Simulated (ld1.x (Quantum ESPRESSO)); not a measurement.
# A TM potential for oxygen, from input to tests

Do these settings give a usable potential? It is generated, then checked for transferability, scattering, ghosts and hardness.

The numbers are computed with ld1.x (Quantum ESPRESSO) 7.5 (PBE, scalar-relativistic, spin-unpolarised reference atom).

## Step 1: Starting point

The settings as typed:

| Item | Value |
| --- | --- |
| element | oxygen (O, Z = 8) |
| type | norm-conserving Troullier–Martins (Kleinman–Bylander form) |
| frozen core | [He] |
| valence charge | 6 |
| reference configuration | 2s2 2p4 |
| partial waves | 2p (bound): rc 1.80 bohr; 3d channel at 0.45 Ry: rc 1.45 bohr; 2s (bound): rc 0.75 bohr |
| local potential | the s channel |
| core correction | not asked for |

The outer shells as boxes (Hund's rule for the drawing; the calculation is spin-unpolarised):

```
[He] core
2s [↑↓]
2p [↑↓][↑ ][↑ ]
```

## Step 2: Generating the potential

Contents of O.in:

```
 &input
   title='O', zed=8., rel=1, dft='PBE', iswitch=3,
   config='[He] 2s2 2p4 3d-2',
   nld=3, rlderiv=1.95, eminld=-4.0, emaxld=5.0, deld=0.02
 /
 &inputp
   pseudotype=2, tm=.true., lloc=0,
   nlcc=.false.,
   file_pseudopw='O.UPF', file_wfcaegen='ae.wfc', file_wfcncgen='nc.wfc', file_beta='beta', file_chi='chi'
 /
3
2P  2  1   4.00   0.00  1.80  1.80  0.0
3D  3  2  -2.00   0.45  1.45  1.45  0.0
2S  1  0   2.00   0.00  0.75  0.75  0.0
 &test
   configts(1)='2s2 2p4'
 /
```

The run is started by

```
ld1.x < O.in > O.out
```

The output, O.out (without the banner and most projector matrices):

```text
     Program LD1 v.7.5
     --------------------------- All-electron run ----------------------------

     O
     scalar relativistic calculation

     atomic number is  8.00
     dft =PBE   lsd =0 sic =0 latt =0  beta=0.20 tr2=1.0E-14
     Exchange-correlation= PBE
                           (   1   4   3   4   0   0   0)
     mesh =1095 r(mesh) =  99.04343 a.u. xmin = -7.00 dx = 0.01250
     1 Ry =  13.60569312 eV, c = 137.03599908

     n l     nl                  e(Ry)          e(Ha)          e(eV)
     1 0     1S 1( 2.00)       -37.8295       -18.9148      -514.6969
     2 0     2S 1( 2.00)        -1.7611        -0.8806       -23.9616
     2 1     2P 1( 4.00)        -0.6637        -0.3319        -9.0308

     final scf error:  9.7E-15 reached in  23 iterations

     Etot =    -150.004152 Ry,     -75.002076 Ha,   -2040.910458 eV

     Ekin =     149.791567 Ry,      74.895784 Ha,    2038.018097 eV
     Encl =    -356.113718 Ry,    -178.056859 Ha,   -4845.173959 eV
     Eh   =      72.868749 Ry,      36.434374 Ha,     991.429835 eV
     Exc  =     -16.550750 Ry,      -8.275375 Ha,    -225.184431 eV

     normalization and overlap integrals

     s(1S/1S) =  1.000000  <r> =   0.1995  <r2> =    0.0538  r(max) =   0.1298
     s(2S/2S) =  1.000000  <r> =   1.1394  <r2> =    1.5805  r(max) =   0.8677
     s(2P/2P) =  1.000000  <r> =   1.2657  <r2> =    2.1375  r(max) =   0.8151

     ------------------------ End of All-electron run ------------------------

     --------------------- Generating NC pseudopotential ---------------------

      Generating local pot.: lloc=0, matching radius rcloc =   0.7500

      Wfc   2P  rcut= 1.814  Using Troullier-Martins method

      Wfc   3D  rcut= 1.449  Using Troullier-Martins method

     ------------------- End of pseudopotential generation -------------------

     [... the all-electron block is printed once more ...]


     Computing logarithmic derivative in   1.94318
     Computing logarithmic derivative in   1.94318
     Computing the partial wave expansion
       no projector for channel:   0
     R is outside the sphere for l=    1 j= 0.00
     R is outside the sphere for l=    2 j= 0.00

     ---------------------- Testing the pseudopotential ----------------------

     O
     scalar relativistic calculation

     atomic number is  8.00   valence charge is  6.00
     dft =PBE   lsd =0 sic =0 latt =0  beta=0.20 tr2=1.0E-14
     mesh =1095 r(mesh) =  99.04343 xmin = -7.00 dx = 0.01250

     n l     nl             e AE (Ry)        e PS (Ry)    De AE-PS (Ry)
     1 0     2S   1( 2.00)       -1.76114       -1.76118        0.00004
     2 1     2P   1( 4.00)       -0.66375       -0.66375        0.00000

     eps = 7.6E-15  iter = 16

     Etot =    -150.004152 Ry,     -75.002076 Ha,   -2040.910458 eV
     Etotps =   -31.039209 Ry,     -15.519605 Ha,    -422.309954 eV

     Ekin =      19.667954 Ry,       9.833977 Ha,     267.596153 eV
     Encl =     -64.725326 Ry,     -32.362663 Ha,    -880.632921 eV
     Ehrt =      26.745857 Ry,      13.372928 Ha,     363.895918 eV
     Ecxc =      -6.421499 Ry,      -3.210749 Ha,     -87.368943 eV
     Epseu=      -6.306196 Ry,      -3.153098 Ha,     -85.800162 eV

     ---------------------- End of pseudopotential test ----------------------
```

Wall time 1.2 s (1 thread of Neoverse-V2, shared host). This counts the later configuration tests of the new file too.

Partial waves on a coarse radial grid (AE all-electron, PS pseudo):

```tsv
r (bohr)	2s AE	2s PS
0.090	-0.4178	0.0819
0.180	-0.3011	0.1729
0.270	-0.0201	0.2822
0.360	0.2736	0.4154
0.450	0.5228	0.5679
0.540	0.7120	0.7196
0.630	0.8418	0.8421
0.720	0.9201	0.9201
0.810	0.9567	0.9567
0.900	0.9617	0.9617
0.990	0.9436	0.9436
1.080	0.9093	0.9093
1.170	0.8645	0.8645
1.260	0.8132	0.8132
1.350	0.7585	0.7585
1.440	0.7028	0.7028
1.530	0.6476	0.6476
1.620	0.5940	0.5940
1.710	0.5428	0.5428
1.800	0.4945	0.4945
1.890	0.4493	0.4493
1.980	0.4072	0.4072
2.070	0.3684	0.3684
2.160	0.3328	0.3328
2.250	0.3001	0.3001
2.340	0.2704	0.2704
```

## Step 3: Transferability test

Contents of O.test.in:

```
 &input
   title='O', zed=8., rel=1, dft='PBE', iswitch=2,
   config='[He] 2s2 2p4 3d-2'
 /
 &test
   file_pseudo='O.UPF', nconf=8,
   configts(1)='2s2 2p4',
   configts(2)='2s2 2p3',
   configts(3)='2s2 2p2',
   configts(4)='2s2 2p1',
   configts(5)='2s0 2p6',
   configts(6)='2s2 2p4.3',
   configts(7)='2s2 2p3.5',
   configts(8)='2s1 2p5'
 /
```

The run is started by

```
ld1.x < O.test.in > O.test.out
```

O.test.out, the pseudopotential blocks:

```text
     ---------------------- Testing the pseudopotential ----------------------

     O
     scalar relativistic calculation

     atomic number is  8.00   valence charge is  6.00
     dft =PBE   lsd =0 sic =0 latt =0  beta=0.20 tr2=1.0E-14
     mesh =1095 r(mesh) =  99.04343 xmin = -7.00 dx = 0.01250

     n l     nl             e AE (Ry)        e PS (Ry)    De AE-PS (Ry)
     1 0     2S   1( 2.00)       -1.76114       -1.76118        0.00004
     2 1     2P   1( 4.00)       -0.66375       -0.66375        0.00000

     eps = 6.4E-15  iter = 16

     Etot =    -150.004152 Ry,     -75.002076 Ha,   -2040.910457 eV
     Etotps =   -31.039209 Ry,     -15.519605 Ha,    -422.309955 eV

     Ekin =      19.667954 Ry,       9.833977 Ha,     267.596153 eV
     Encl =     -64.725326 Ry,     -32.362663 Ha,    -880.632921 eV
     Ehrt =      26.745857 Ry,      13.372928 Ha,     363.895918 eV
     Ecxc =      -6.421499 Ry,      -3.210749 Ha,     -87.368943 eV
     Epseu=      -6.306196 Ry,      -3.153098 Ha,     -85.800162 eV

     ---------------------- End of pseudopotential test ----------------------

     ---------------------- Testing the pseudopotential ----------------------

     O
     scalar relativistic calculation

     atomic number is  8.00   valence charge is  6.00
     dft =PBE   lsd =0 sic =0 latt =0  beta=0.20 tr2=1.0E-14
     mesh =1095 r(mesh) =  99.04343 xmin = -7.00 dx = 0.01250

     n l     nl             e AE (Ry)        e PS (Ry)    De AE-PS (Ry)
     1 0     2S   1( 2.00)       -2.91523       -2.91740        0.00218
     2 1     2P   1( 3.00)       -1.79705       -1.78827       -0.00878  !

     eps = 2.6E-15  iter = 29

     Etot =    -148.796508 Ry,     -74.398254 Ha,   -2024.479622 eV
     Etotps =   -29.834377 Ry,     -14.917188 Ha,    -405.917374 eV
     dEtot_ae =       1.207644 Ry
     dEtot_ps =       1.204832 Ry,   Delta E=       0.002812 Ry

     Ekin =      17.816418 Ry,       8.908209 Ha,     242.404714 eV
     Encl =     -56.808028 Ry,     -28.404014 Ha,    -772.912590 eV
     Ehrt =      20.244530 Ry,      10.122265 Ha,     275.440862 eV
     Ecxc =      -5.512170 Ry,      -2.756085 Ha,     -74.996887 eV
     Epseu=      -5.575127 Ry,      -2.787564 Ha,     -75.853472 eV

     ---------------------- End of pseudopotential test ----------------------

     ---------------------- Testing the pseudopotential ----------------------

     O
     scalar relativistic calculation

     atomic number is  8.00   valence charge is  6.00
     dft =PBE   lsd =0 sic =0 latt =0  beta=0.20 tr2=1.0E-14
     mesh =1095 r(mesh) =  99.04343 xmin = -7.00 dx = 0.01250

     n l     nl             e AE (Ry)        e PS (Ry)    De AE-PS (Ry)
     1 0     2S   1( 2.00)       -4.28836       -4.27942       -0.00894  !
     2 1     2P   1( 2.00)       -3.17823       -3.13153       -0.04671  !

     eps = 6.5E-15  iter = 21

     Etot =    -146.327963 Ry,     -73.163981 Ha,   -1990.893355 eV
     Etotps =   -27.390107 Ry,     -13.695053 Ha,    -372.661390 eV
     dEtot_ae =       3.676189 Ry
     dEtot_ps =       3.649102 Ry,   Delta E=       0.027087 Ry

     Ekin =      14.690207 Ry,       7.345104 Ha,     199.870451 eV
     Encl =     -47.239256 Ry,     -23.619628 Ha,    -642.722820 eV
     Ehrt =      13.848762 Ry,       6.924381 Ha,     188.422011 eV
     Ecxc =      -4.410388 Ry,      -2.205194 Ha,     -60.006389 eV
     Epseu=      -4.279432 Ry,      -2.139716 Ha,     -58.224643 eV

     ---------------------- End of pseudopotential test ----------------------

     ---------------------- Testing the pseudopotential ----------------------

     O
     scalar relativistic calculation

     atomic number is  8.00   valence charge is  6.00
     dft =PBE   lsd =0 sic =0 latt =0  beta=0.20 tr2=1.0E-14
     mesh =1095 r(mesh) =  99.04343 xmin = -7.00 dx = 0.01250

     n l     nl             e AE (Ry)        e PS (Ry)    De AE-PS (Ry)
     1 0     2S   1( 2.00)       -5.84242       -5.79382       -0.04860  !
     2 1     2P   1( 1.00)       -4.77428       -4.63730       -0.13698  !

     eps = 6.5E-15  iter = 19

     Etot =    -142.368669 Ry,     -71.184335 Ha,   -1937.024424 eV
     Etotps =   -23.517170 Ry,     -11.758585 Ha,    -319.967405 eV
     dEtot_ae =       7.635483 Ry
     dEtot_ps =       7.522039 Ry,   Delta E=       0.113444 Ry

     Ekin =      10.341073 Ry,       5.170536 Ha,     140.697465 eV
     Encl =     -36.457245 Ry,     -18.228623 Ha,    -496.026091 eV
     Ehrt =       8.216197 Ry,       4.108098 Ha,     111.787051 eV
     Ecxc =      -3.204712 Ry,      -1.602356 Ha,     -43.602333 eV
     Epseu=      -2.412483 Ry,      -1.206241 Ha,     -32.823497 eV

     ---------------------- End of pseudopotential test ----------------------

     ---------------------- Testing the pseudopotential ----------------------

     O
     scalar relativistic calculation

     atomic number is  8.00   valence charge is  6.00
     dft =PBE   lsd =0 sic =0 latt =0  beta=0.20 tr2=1.0E-14
     mesh =1095 r(mesh) =  99.04343 xmin = -7.00 dx = 0.01250

     n l     nl             e AE (Ry)        e PS (Ry)    De AE-PS (Ry)
     1 0     2S   1( 0.00)       -1.82640       -1.83595        0.00955  !
     2 1     2P   1( 6.00)       -0.72363       -0.73290        0.00927  !

     eps = 2.5E-15  iter =  9

     Etot =    -147.803835 Ry,     -73.901918 Ha,   -2010.973626 eV
     Etotps =   -28.838709 Ry,     -14.419355 Ha,    -392.370631 eV
     dEtot_ae =       2.200316 Ry
     dEtot_ps =       2.200500 Ry,   Delta E=      -0.000183 Ry

     Ekin =      25.177395 Ry,      12.588697 Ha,     342.555906 eV
     Encl =     -64.219388 Ry,     -32.109694 Ha,    -873.749286 eV
     Ehrt =      26.295777 Ry,      13.147888 Ha,     357.772266 eV
     Ecxc =      -6.331163 Ry,      -3.165582 Ha,     -86.139867 eV
     Epseu=      -9.761329 Ry,      -4.880665 Ha,    -132.809651 eV

     ---------------------- End of pseudopotential test ----------------------

     ---------------------- Testing the pseudopotential ----------------------

     O
     scalar relativistic calculation

     atomic number is  8.00   valence charge is  6.00
     dft =PBE   lsd =0 sic =0 latt =0  beta=0.20 tr2=1.0E-14
     mesh =1095 r(mesh) =  99.04343 xmin = -7.00 dx = 0.01250

     n l     nl             e AE (Ry)        e PS (Ry)    De AE-PS (Ry)
     1 0     2S   1( 2.00)       -1.46858       -1.46740       -0.00118
     2 1     2P   1( 4.30)       -0.38148       -0.38157        0.00009

     eps = 7.6E-15  iter = 17

     Etot =    -150.160161 Ry,     -75.080080 Ha,   -2043.033064 eV
     Etotps =   -31.195258 Ry,     -15.597629 Ha,    -424.433106 eV
     dEtot_ae =      -0.156009 Ry
     dEtot_ps =      -0.156049 Ry,   Delta E=       0.000040 Ry

     Ekin =      19.973753 Ry,       9.986876 Ha,     271.756748 eV
     Encl =     -66.677861 Ry,     -33.338930 Ha,    -907.198512 eV
     Ehrt =      28.569767 Ry,      14.284884 Ha,     388.711485 eV
     Ecxc =      -6.639683 Ry,      -3.319842 Ha,     -90.337492 eV
     Epseu=      -6.421234 Ry,      -3.210617 Ha,     -87.365335 eV

     ---------------------- End of pseudopotential test ----------------------

     ---------------------- Testing the pseudopotential ----------------------

     O
     scalar relativistic calculation

     atomic number is  8.00   valence charge is  6.00
     dft =PBE   lsd =0 sic =0 latt =0  beta=0.20 tr2=1.0E-14
     mesh =1095 r(mesh) =  99.04343 xmin = -7.00 dx = 0.01250

     n l     nl             e AE (Ry)        e PS (Ry)    De AE-PS (Ry)
     1 0     2S   1( 2.00)       -2.30727       -2.30915        0.00188
     2 1     2P   1( 3.50)       -1.19639       -1.19427       -0.00212

     eps = 8.6E-15  iter = 23

     Etot =    -149.542165 Ry,     -74.771082 Ha,   -2034.624804 eV
     Etotps =   -30.577587 Ry,     -15.288794 Ha,    -416.029270 eV
     dEtot_ae =       0.461987 Ry
     dEtot_ps =       0.461622 Ry,   Delta E=       0.000365 Ry

     Ekin =      18.902714 Ry,       9.451357 Ha,     257.184524 eV
     Encl =     -61.008867 Ry,     -30.504434 Ha,    -830.067928 eV
     Ehrt =      23.535128 Ry,      11.767564 Ha,     320.211729 eV
     Ecxc =      -5.997242 Ry,      -2.998621 Ha,     -81.596640 eV
     Epseu=      -6.009319 Ry,      -3.004660 Ha,     -81.760954 eV

     ---------------------- End of pseudopotential test ----------------------

     ---------------------- Testing the pseudopotential ----------------------

     O
     scalar relativistic calculation

     atomic number is  8.00   valence charge is  6.00
     dft =PBE   lsd =0 sic =0 latt =0  beta=0.20 tr2=1.0E-14
     mesh =1095 r(mesh) =  99.04343 xmin = -7.00 dx = 0.01250

     n l     nl             e AE (Ry)        e PS (Ry)    De AE-PS (Ry)
     1 0     2S   1( 1.00)       -1.79485       -1.79995        0.00510  !
     2 1     2P   1( 5.00)       -0.69467       -0.69971        0.00504  !

     eps = 8.7E-15  iter = 19

     Etot =    -148.905333 Ry,     -74.452667 Ha,   -2025.960272 eV
     Etotps =   -29.940389 Ry,     -14.970194 Ha,    -407.359739 eV
     dEtot_ae =       1.098818 Ry
     dEtot_ps =       1.098821 Ry,   Delta E=      -0.000002 Ry

     Ekin =      22.396301 Ry,      11.198151 Ha,     304.717201 eV
     Encl =     -64.458083 Ry,     -32.229041 Ha,    -876.996890 eV
     Ehrt =      26.510162 Ry,      13.255081 Ha,     360.689134 eV
     Ecxc =      -6.373894 Ry,      -3.186947 Ha,     -86.721246 eV
     Epseu=      -8.014876 Ry,      -4.007438 Ha,    -109.047938 eV

     ---------------------- End of pseudopotential test ----------------------
```

The tests as a table, with energies relative to 2s2 2p4. The frozen-core shift comes from a second all-electron run, not shown, with the core orbitals held at their reference shape; it is that run's ΔE less the relaxed one.

| valence configuration | charge | ΔE all-electron (eV) | error AE − PS (meV) | frozen-core shift (meV) |
| --- | --- | --- | --- | --- |
| 2s2 2p3 | +1 | 16.431 | +38 | +0.1 |
| 2s2 2p2 | +2 | 50.017 | +369 | +1.2 |
| 2s2 2p1 | +3 | 103.886 | +1543 | +6.3 |
| 2s0 2p6 | 0 | 29.937 | -2.5 | +1.6 |
| 2s2 2p4.3 | -0.3 | -2.123 | +0.5 | 0.0 |
| 2s2 2p3.5 | +0.5 | 6.286 | +5.0 | 0.0 |
| 2s1 2p5 | 0 | 14.950 | 0.0 | +0.4 |

## Step 4: Scattering by logarithmic derivatives

Taken from the files of the generation run. The phase is arctan(r·u′/u) with u = r·R, unwrapped, with energies in Ry. A pole is an energy at which the radial function vanishes at the test radius. The pseudo phase is shifted by a multiple of π to meet the all-electron one at the reference energy. Levels narrower than the energy grid can be missing from the poles. The last column is the largest difference on the grid between −1 and +1 Ry.

| channel | radius (bohr) | reference (Ry) | poles AE | poles PS | window around the reference with phases within 0.05 rad (Ry) | largest difference near zero (rad) |
| --- | --- | --- | --- | --- | --- | --- |
| s | 1.94 | -1.76 | -1.20 | -1.20 | the whole range | 0.001 |
| p | 1.94 | -0.66 | -0.04 | -0.03 | below 2.1 | 0.009 |
| d | 1.94 | 0.45 | none | none | the whole range | 0.000 |

Phases (rad) along the scan:

```tsv
E (Ry)	p AE	p PS	s AE	s PS
-4.00	1.299	1.300	1.250	1.250
-3.52	1.277	1.277	1.203	1.203
-3.04	1.247	1.248	1.119	1.119
-2.56	1.204	1.205	0.910	0.910
-2.08	1.134	1.136	-0.097	-0.097
-1.60	0.992	0.995	-1.341	-1.341
-1.12	0.517	0.521	-1.598	-1.598
-0.64	-0.998	-0.997	-1.704	-1.704
-0.16	-1.517	-1.515	-1.775	-1.775
0.32	-1.682	-1.677	-1.837	-1.838
0.80	-1.782	-1.772	-1.904	-1.905
1.28	-1.869	-1.853	-1.987	-1.989
1.76	-1.970	-1.941	-2.106	-2.109
2.24	-2.112	-2.055	-2.295	-2.302
2.72	-2.351	-2.229	-2.630	-2.647
3.20	-2.804	-2.531	-3.185	-3.213
3.68	-3.478	-3.050	-3.756	-3.780
4.16	-3.990	-3.650	-4.109	-4.125
4.64	-4.258	-4.046	-4.304	-4.316
```

## Step 5: Plane-wave convergence, by spherical Bessel functions

A separate test, outside the generator: the pseudo-atom's Hamiltonian at the reference potential is diagonalised in spherical Bessel functions j_l(qr) that vanish at 20 bohr, with q² up to the cutoff.

All-electron valence levels (Ry): 2p -0.6637, 2s -1.7611. The lowest levels of each channel (Ry) by cutoff; the last column sums, over occupied levels, occupation times the distance from the level at 400 Ry. A positive value at high cutoff is not a bound level.

```tsv
cutoff (Ry)	p #1	d #1	s #1	f #1	Σ f·Δε (mRy)
8	-0.0773	0.0792	-1.5406	0.1206	2786.9
15	-0.3082	0.0792	-1.5515	0.1206	1841.5
25	-0.5643	0.0792	-1.6028	0.1206	714.7
35	-0.6510	0.0792	-1.6706	0.1206	232.0
50	-0.6634	0.0792	-1.7333	0.1206	57.2
70	-0.6635	0.0792	-1.7549	0.1206	13.4
80	-0.6637	0.0792	-1.7569	0.1206	8.9
100	-0.6637	0.0792	-1.7576	0.1206	7.2
120	-0.6637	0.0792	-1.7579	0.1206	6.5
180	-0.6637	0.0792	-1.7606	0.1206	1.2
200	-0.6637	0.0792	-1.7609	0.1206	0.5
260	-0.6637	0.0792	-1.7611	0.1206	0.1
400	-0.6637	0.0792	-1.7612	0.1206	0.0
```

The sum stays within 10 mRy from 80 Ry and within 1 mRy from 200 Ry. The sum leaves out empty levels, which can need more. Ghost test: no level below the all-electron spectrum of its channel (p, d, s, f tested).

## Step 6: Outcome

```
                                                quantity                   value
               cutoffs for 10 and 1 mRy, occupied levels        80 Ry and 200 Ry
                                            bound ghosts              none found
                            largest test error (AE − PS)  +1543 meV, for 2s2 2p1
largest phase difference near zero energy, channels read               0.009 rad
```

By total energies transferability is poor: the largest error is 1543 meV on 103.9 eV, for 2s2 2p1. That test lies far up in energy; among those under 40 eV, nearer to bonding, the largest error is 38 meV. Freezing the core alone would shift it much less, so the error comes from the pseudisation. By its cutoff, 80 Ry for the looser tolerance, it is hard. The slowest occupied level is 2s: taken alone it needs 180 Ry to come within 1 mRy, against 45 Ry for 2p. No bound ghost shows below the valence levels. Near zero energy the phases of the channels with partial waves agree within 0.009 rad. All of this concerns the isolated atom, not yet a solid.
